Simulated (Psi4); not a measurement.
# InH2F (SMILES [F][InH2]) at SCS-DLPNO-MP2/def2-TZVPP (density fitting, core potential, density fitting for correlation, pno convergence normal)

What is the energy change on altering one bond length of InH2F at SCS-DLPNO-MP2/def2-TZVPP (density fitting, core potential, density fitting for correlation, pno convergence normal)? 

The results are computed with Psi4 1.11.

2 further runs of the same task are left out: 2 set aside as unsound or not needed.

## 1. The system as given

InH2F has 4 atoms, charge 0, and is taken as a singlet. As SMILES, `[F][InH2]`. The shape is that of a PBE0-D4/def2-TZVP optimisation.

Bond lengths: F1–In2 1.961 Å, In2–H3 1.702 Å, In2–H4 1.702 Å. Angles: F1–In2–H3 110.4°, F1–In2–H4 110.4°, H3–In2–H4 139.2°.

## 2. A single-point energy at SCS-DLPNO-MP2/def2-TZVPP (density fitting, core potential, density fitting for correlation, pno convergence normal)

fh2in.json reads:

```json
{
  "schema_name": "qcschema_input",
  "schema_version": 1,
  "molecule": {
    "schema_name": "qcschema_molecule",
    "schema_version": 2,
    "symbols": ["F", "In", "H", "H"],
    "geometry": [-3.08365509, -1.18939362, 0.35640235, 0.36736276, 0.09883268, -0.0496998, 2.46476978, -1.82377468, 1.45112069, 0.35640235, 2.80038514, -1.79599571],
    "molecular_charge": 0,
    "molecular_multiplicity": 1,
    "fix_symmetry": "c1"
  },
  "driver": "energy",
  "model": {
    "method": "scs-dlpno-mp2",
    "basis": "def2-TZVPP"
  },
  "keywords": {
    "scf_type": "df",
    "num_frozen_docc": 5,
    "pno_convergence": "normal"
  }
}
```

The run is started by

```console
$ psi4 --qcschema fh2in.json -n 1 --memory 1600MB
```

stdout:

```text
[...]
    !!!  WARNING: ECP capability is in beta. Please check occupations closely.  !!!
[...]
  Running in c1 symmetry.
[...]
  Nuclear repulsion =   67.384355893747824
[...]
  Multiplicity = 1
[...]
  Nalpha       = 16
  Nbeta        = 16
[...]
    Number of basis functions: 109
[...]
   @DF-RHF iter   1:  -289.77816043417209   -1.47739e+00   4.66114e-03 DIIS/ADIIS
[...]
    Orbital Energies [Eh]
    ---------------------
    Doubly Occupied:
       1A    -26.193222     2A     -5.404550     3A     -3.667296
       4A     -3.657709     5A     -3.656552     6A     -1.467424
       7A     -1.054928     8A     -1.050584     9A     -1.046682
      10A     -1.043151    11A     -1.042982    12A     -0.609639
      13A     -0.560782    14A     -0.553131    15A     -0.499589
      16A     -0.437360
[...]
  @DF-RHF Final Energy:  -289.86478987047707
   => Energetics <=
    Nuclear Repulsion Energy =             67.3843558937478235
    One-Electron Energy =                -610.6071303279882159
    Two-Electron Energy =                 253.3579845637632673
    Total Energy =                       -289.8647898704771251
[...]
 Multipole Moments:
 ------------------------------------------------------------------------------------
     Multipole            Electronic (a.u.)      Nuclear  (a.u.)        Total (a.u.)
 ------------------------------------------------------------------------------------
 L = 1.  Multiply by 2.5417464519 to convert [e a0] to [Debye]
 Dipole X            :         15.2716397          -14.0316850            1.2399547
 Dipole Y            :          5.7006194           -5.2377961            0.4628233
 Dipole Z            :         -1.7971553            1.6512309           -0.1459243
 Magnitude           :                                                    1.3315356
[...]
  @LMP2 iter   5:  -0.546909231577 -5.550e-08  5.888e-07
[...]
```

The result, in JSON:

```text
{
 "driver": "energy",
 "model": {
  "method": "scs-dlpno-mp2",
  "basis": "def2-TZVPP"
 },
 "success": true,
 "return_result": -290.3833173559084,
 "properties": {
  "calcinfo_nbasis": 109,
  "calcinfo_nmo": 109,
  "calcinfo_nalpha": 16,
  "calcinfo_nbeta": 16,
  "calcinfo_natom": 4,
  "nuclear_repulsion_energy": 67.38435589374782,
  "return_energy": -290.3833173559084,
  "scf_one_electron_energy": -610.6071303279882,
  "scf_two_electron_energy": 253.35798456376327,
  "scf_dipole_moment": [1.2399546903179441, 0.4628232926263838, -0.14592432587535398],
  "scf_total_energy": -289.86478987047707,
  "scf_iterations": 11,
  "mp2_same_spin_correlation_energy": -0.1589849697575333,
  "mp2_opposite_spin_correlation_energy": -0.3879437462601108,
  "mp2_singles_energy": 0.0,
  "mp2_doubles_energy": -0.5469253674530461,
  "mp2_correlation_energy": -0.5469253674530461,
  "mp2_total_energy": -290.41171523793014
 }
}
```

It took 3 s on 1 thread of Intel Xeon 6975P-C (Granite Rapids), shared host; peak memory 0.31 GiB.

## 3. The distorted shape at the same level

input.json reads:

```json
{
 "schema_name": "qcschema_input",
 "schema_version": 1,
 "molecule": {
  "schema_name": "qcschema_molecule",
  "schema_version": 2,
  "symbols": ["F", "In", "H", "H"],
  "geometry": [-2.8738577, -1.38170538, 0.50652408, 0.57716015, -0.09347908, 0.10042194, 2.46476978, -1.82377468, 1.45112069, 0.56619974, 2.60807339, -1.64587398],
  "molecular_charge": 0,
  "molecular_multiplicity": 1,
  "fix_symmetry": "c1"
 },
 "driver": "energy",
 "model": {
  "method": "scs-dlpno-mp2",
  "basis": "def2-TZVPP"
 },
 "keywords": {
  "scf_type": "df",
  "num_frozen_docc": 5,
  "pno_convergence": "normal"
 }
}
```

The run is started by

```console
$ psi4 --qcschema input.json -n 1 --memory 1600MB
```

stdout:

```text
[...]
    !!!  WARNING: ECP capability is in beta. Please check occupations closely.  !!!
[...]
  Running in c1 symmetry.
[...]
  Nuclear repulsion =   68.191685863213451
[...]
  Multiplicity = 1
[...]
  Nalpha       = 16
  Nbeta        = 16
[...]
    Number of basis functions: 109
[...]
   @DF-RHF iter   1:  -289.76505412349184   -1.42997e+00   4.73987e-03 ADIIS/DIIS
[...]
    Orbital Energies [Eh]
    ---------------------
    Doubly Occupied:
       1A    -26.189852     2A     -5.402704     3A     -3.664522
       4A     -3.656156     5A     -3.654655     6A     -1.464576
       7A     -1.056745     8A     -1.047907     9A     -1.044873
      10A     -1.044044    11A     -1.041262    12A     -0.614423
      13A     -0.558959    14A     -0.550175    15A     -0.505566
      16A     -0.442502
[...]
  @DF-RHF Final Energy:  -289.85448405334188
   => Energetics <=
    Nuclear Repulsion Energy =             68.1916858632134506
    One-Electron Energy =                -612.2144981330645805
    Two-Electron Energy =                 254.1683282165092521
    Total Energy =                       -289.8544840533418210
[...]
 Multipole Moments:
 ------------------------------------------------------------------------------------
     Multipole            Electronic (a.u.)      Nuclear  (a.u.)        Total (a.u.)
 ------------------------------------------------------------------------------------
 L = 1.  Multiply by 2.5417464519 to convert [e a0] to [Debye]
 Dipole X            :         15.5095332          -14.1917020            1.3178313
 Dipole Y            :          5.4792881           -5.0911158            0.3881723
 Dipole Z            :         -1.6248211            1.5367298           -0.0880913
 Magnitude           :                                                    1.3766325
[...]
  @LMP2 iter   5:  -0.550247126017 -5.532e-08  5.784e-07
[...]
```

The result, in JSON:

```text
{
 "driver": "energy",
 "model": {
  "method": "scs-dlpno-mp2",
  "basis": "def2-TZVPP"
 },
 "success": true,
 "return_result": -290.3756835120614,
 "properties": {
  "calcinfo_nbasis": 109,
  "calcinfo_nmo": 109,
  "calcinfo_nalpha": 16,
  "calcinfo_nbeta": 16,
  "calcinfo_natom": 4,
  "nuclear_repulsion_energy": 68.19168586321345,
  "return_energy": -290.3756835120614,
  "scf_one_electron_energy": -612.2144981330646,
  "scf_two_electron_energy": 254.16832821650925,
  "scf_dipole_moment": [1.3178312647690547, 0.38817233221468506, -0.08809129139762906],
  "scf_total_energy": -289.8544840533419,
  "scf_iterations": 11,
  "mp2_same_spin_correlation_energy": -0.16052415991067814,
  "mp2_opposite_spin_correlation_energy": -0.38974283784661834,
  "mp2_singles_energy": 0.0,
  "mp2_doubles_energy": -0.5502636228302823,
  "mp2_correlation_energy": -0.5502636228302823,
  "mp2_total_energy": -290.4047476761722
 }
}
```

It took 3.3 s on 1 thread of Intel Xeon 6975P-C (Granite Rapids), shared host; peak memory 0.32 GiB.

## 4. Outcome

At SCS-DLPNO-MP2/def2-TZVPP (density fitting, core potential, density fitting for correlation, pno convergence normal), 5 core orbitals frozen:

| quantity | value |
| --- | --- |
| first shape: total energy | -290.38332 Eh |
| first shape: HOMO energy (Hartree–Fock orbitals) | -11.90 eV |
| first shape: LUMO energy (Hartree–Fock orbitals) | 0.46 eV |
| first shape: HOMO–LUMO gap (Hartree–Fock orbitals) | 12.36 eV |
| first shape: correlation energy (5 core orbitals frozen) | -518.5 mEh |
| distorted shape: total energy | -290.37568 Eh |
| distorted shape: HOMO energy (Hartree–Fock orbitals) | -12.04 eV |
| distorted shape: LUMO energy (Hartree–Fock orbitals) | 0.48 eV |
| distorted shape: HOMO–LUMO gap (Hartree–Fock orbitals) | 12.53 eV |
| distorted shape: correlation energy (5 core orbitals frozen) | -521.2 mEh |
| energy change with the In2–H3 bond shortened from 1.702 to 1.532 Å | 0.208 eV |

In words: With the In2–H3 bond shortened from 1.702 to 1.532 Å the energy rises by 0.21 eV (4.8 kcal/mol). The first shape isn't relaxed at this level, so the change isn't measured from a minimum.
